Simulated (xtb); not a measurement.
# C4H9Si (SMILES [H]/[C]=C(\C)[SiH2]C) at GFN0-xTB

Aim: the vertical doublet–quartet gap of C4H9Si at GFN0-xTB, from 2 runs. 

The results are computed with xtb 6.7.1.

9 further runs of the same task are left out: 9 set aside as unsound or not needed.

### 1 The system as given

C4H9Si has 14 atoms, charge 0, and is taken as a doublet. As SMILES, `[H]/[C]=C(\C)[SiH2]C`. The shape is that of a GFN2-xTB optimisation. This is one conformer, not always the lowest.

Bond lengths: C1–C2 1.288 Å, C2–C3 1.518 Å, C2–Si4 1.911 Å, Si4–C5 1.893 Å, C1–H6 1.064 Å, C3–H7 1.088 Å, C3–H8 1.088 Å, C3–H9 1.088 Å, Si4–H10 1.471 Å, Si4–H11 1.472 Å, C5–H12 1.086 Å, C5–H13 1.085 Å, C5–H14 1.086 Å. Some angles: C1–C2–C3 127.1°, C1–C2–Si4 118.4°, C3–C2–Si4 114.5°, C2–Si4–C5 110.0°, C2–C1–H6 143.5°, C2–C3–H7 110.9°, C2–C3–H8 109.6°, C2–C3–H9 109.5°, C2–Si4–H10 108.3°, C2–Si4–H11 108.7°.

### 2 Energy and forces at GFN0-xTB

The input, xcontrol:

```
$chrg 0
$spin 1
$end
```

The input, coord:

```
$coord angs
     0.0729400     1.7419500     0.2438700  C
    -0.4337200     0.5899600     0.5193000  C
    -1.4354500     0.2684900     1.6140200  C
     0.0678800    -0.9063400    -0.5583400  Si
     1.6187700    -0.4900200    -1.5601900  C
     0.0754300     2.7665700     0.5317200  H
    -1.7137300     1.1663800     2.1611400  H
    -2.3261000    -0.1754600     1.1746100  H
    -1.0001800    -0.4510000     2.3043200  H
    -1.0579900    -1.2347600    -1.4469400  H
     0.3134100    -2.0606000     0.3211600  H
     2.4599200    -0.2636700    -0.9119700  H
     1.4552200     0.3725000    -2.1986200  H
     1.9036000    -1.3239900    -2.1940900  H
$end
```

Launch:

```console
xtb coord -I xcontrol --json --grad --gfn0 | tee xtb.out
```

The program printed:

```text
* xtb version 6.7.1
[...]
[WARNING] Please study the warnings concerning your input carefully
-1- prog_main_parseArguments: The use of '--gfn0' is discouraged, please use '--gfn 0' next time
########################################################################
[...]
          :  # basis functions                  44          :
[...]
          :  # electrons                        29          :
[...]
 Zeroth order Hamiltonian       ...        0 min,  0.000 sec ( 12.439%)
[...]
         ::                     SUMMARY                     ::
         :::::::::::::::::::::::::::::::::::::::::::::::::::::
         :: total energy             -15.186347299333 Eh    ::
         :: gradient norm              0.025349943334 Eh/a0 ::
         :: HOMO-LUMO gap              2.628972745338 eV    ::
         ::.................................................::
         :: H0 energy                -15.377668966185 Eh    ::
         :: repulsion energy           0.259439557646 Eh    ::
         :: electrostat energy        -0.064320118358 Eh    ::
         :: -> Gsolv                   0.000000000000 Eh    ::
         ::    -> Gsasa                0.000000000000 Eh    ::
         ::    -> Gshift               0.000000000000 Eh    ::
         :: dispersion energy         -0.003797772436 Eh    ::
         :: short-range corr.          0.000000000000 Eh    ::
         :: add. restraining           0.000000000000 Eh    ::
         :: total charge               0.000000000000 e     ::
         :::::::::::::::::::::::::::::::::::::::::::::::::::::
[...]
        15        1.0000           -0.3595482              -9.7838 (HOMO)
        16                         -0.2629352              -7.1548 (LUMO)
[...]
     #   Z          covCN         q      C6AA      α(0)
     1   6 C        1.951    -0.321    41.780    10.426
     2   6 C        2.829    -0.060    31.100     9.109
     3   6 C        3.764    -0.331    30.735     7.997
     4  14 Si       3.632     0.542   136.382    21.621
     5   6 C        3.651    -0.683    43.081     9.531
     6   1 H        0.927     0.169     1.271     1.763
     7   1 H        0.925     0.128     1.547     1.945
     8   1 H        0.925     0.104     1.747     2.067
     9   1 H        0.925     0.107     1.723     2.053
    10   1 H        0.916    -0.101     5.617     3.707
    11   1 H        0.916    -0.104     5.726     3.743
    12   1 H        0.925     0.187     1.165     1.688
    13   1 H        0.925     0.192     1.142     1.671
    14   1 H        0.925     0.173     1.249     1.748
[...]
     #   Z sym  total        # sym  WBO       # sym  WBO       # sym  WBO
 ---------------------------------------------------------------------------
     1   6 C    3.456 --     2 C    2.164     6 H    0.972     4 Si   0.172
     2   6 C    3.911 --     1 C    2.164     3 C    0.930     4 Si   0.786
     3   6 C    3.965 --     7 H    0.977     9 H    0.967     8 H    0.967
                             2 C    0.930
     4  14 Si   3.886 --     5 C    0.990    11 H    0.886    10 H    0.886
                             2 C    0.786     1 C    0.172
     5   6 C    3.893 --     4 Si   0.990    14 H    0.953    12 H    0.952
                            13 H    0.952
     6   1 H    0.996 --     1 C    0.972
     7   1 H    0.983 --     3 C    0.977
     8   1 H    0.985 --     3 C    0.967
     9   1 H    0.985 --     3 C    0.967
    10   1 H    0.921 --     4 Si   0.886
[...]
          | TOTAL ENERGY              -15.186347299333 Eh   |
          | GRADIENT NORM               0.025349943334 Eh/α |
          | HOMO-LUMO GAP               2.628972745338 eV   |
           -------------------------------------------------
[...]
```

Standard error:

```text
normal termination of xtb
```

Run time: 0.034 s. Hardware: 1 thread of Intel Xeon Platinum 8375C at 2.90GHz (Ice Lake), shared host.

### 3 The quartet, same level

The input, struc.xyz:

```xyz
14

C      0.07294     1.74195     0.24387
C     -0.43372     0.58996     0.51930
C     -1.43545     0.26849     1.61402
Si     0.06788    -0.90634    -0.55834
C      1.61877    -0.49002    -1.56019
H      0.07543     2.76657     0.53172
H     -1.71373     1.16638     2.16114
H     -2.32610    -0.17546     1.17461
H     -1.00018    -0.45100     2.30432
H     -1.05799    -1.23476    -1.44694
H      0.31341    -2.06060     0.32116
H      2.45992    -0.26367    -0.91197
H      1.45522     0.37250    -2.19862
H      1.90360    -1.32399    -2.19409
```

Launch:

```console
xtb struc.xyz --json --gfn 0 -u 3 --grad > struc.out 2> xtb.err
```

The program printed (excerpt; [...] marks lines left out):

```text
* xtb version 6.7.1
[...]
          :  # basis functions                  44          :
[...]
          :  # electrons                        29          :
[...]
 Zeroth order Hamiltonian       ...        0 min,  0.001 sec ( 15.074%)
[...]
         ::                     SUMMARY                     ::
         :::::::::::::::::::::::::::::::::::::::::::::::::::::
         :: total energy             -15.008829648914 Eh    ::
         :: gradient norm              0.179101560107 Eh/a0 ::
         :: HOMO-LUMO gap              1.308330868285 eV    ::
         ::.................................................::
         :: H0 energy                -15.200151315766 Eh    ::
         :: repulsion energy           0.259439557646 Eh    ::
         :: electrostat energy        -0.064320118358 Eh    ::
         :: -> Gsolv                   0.000000000000 Eh    ::
         ::    -> Gsasa                0.000000000000 Eh    ::
         ::    -> Gshift               0.000000000000 Eh    ::
         :: dispersion energy         -0.003797772436 Eh    ::
         :: short-range corr.          0.000000000000 Eh    ::
         :: add. restraining           0.000000000000 Eh    ::
         :: total charge               0.000000000000 e     ::
         :::::::::::::::::::::::::::::::::::::::::::::::::::::
[...]
        16        1.0000           -0.2629352              -7.1548 (HOMO)
        17                         -0.2148550              -5.8465 (LUMO)
[...]
          | TOTAL ENERGY              -15.008829648914 Eh   |
          | GRADIENT NORM               0.179101560107 Eh/α |
          | HOMO-LUMO GAP               1.308330868285 eV   |
           -------------------------------------------------
[...]
```

Standard error:

```text
normal termination of xtb
```

Wall time 0.034 s (1 thread of Intel Xeon Platinum 8375C at 2.90GHz (Ice Lake), shared host).

### 4 Results

At GFN0-xTB:

| quantity | value |
| --- | --- |
| doublet: total energy | -15.18635 Eh |
| doublet: dipole moment | 0.78 D |
| doublet: HOMO energy (partly filled) | -9.78 eV |
| doublet: LUMO energy | -7.15 eV |
| doublet: dispersion energy | -9.97 kJ/mol |
| doublet: largest force on an atom | 0.523 eV/Å |
| doublet: mean polarisability (D4 model) | 79.1 bohr³ |
| quartet: total energy | -15.00883 Eh |
| quartet: dipole moment | 6.03 D |
| quartet: HOMO energy (partly filled) | -7.15 eV |
| quartet: LUMO energy | -5.85 eV |
| quartet: dispersion energy | -9.97 kJ/mol |
| quartet: largest force on an atom | 6.386 eV/Å |
| quartet: mean polarisability (D4 model) | 79.1 bohr³ |
| vertical energy of the quartet above the doublet | 4.831 eV |

**Reading.** The method runs without spin polarisation, so open shells lack the exchange term that lowers high spin: such gaps come out too high and can have the wrong sign. The largest force (doublet) is 0.52 eV/Å: the shape isn't a stationary point for this species at this level. At this shape the quartet lies 4.83 eV (111 kcal/mol) above the doublet.
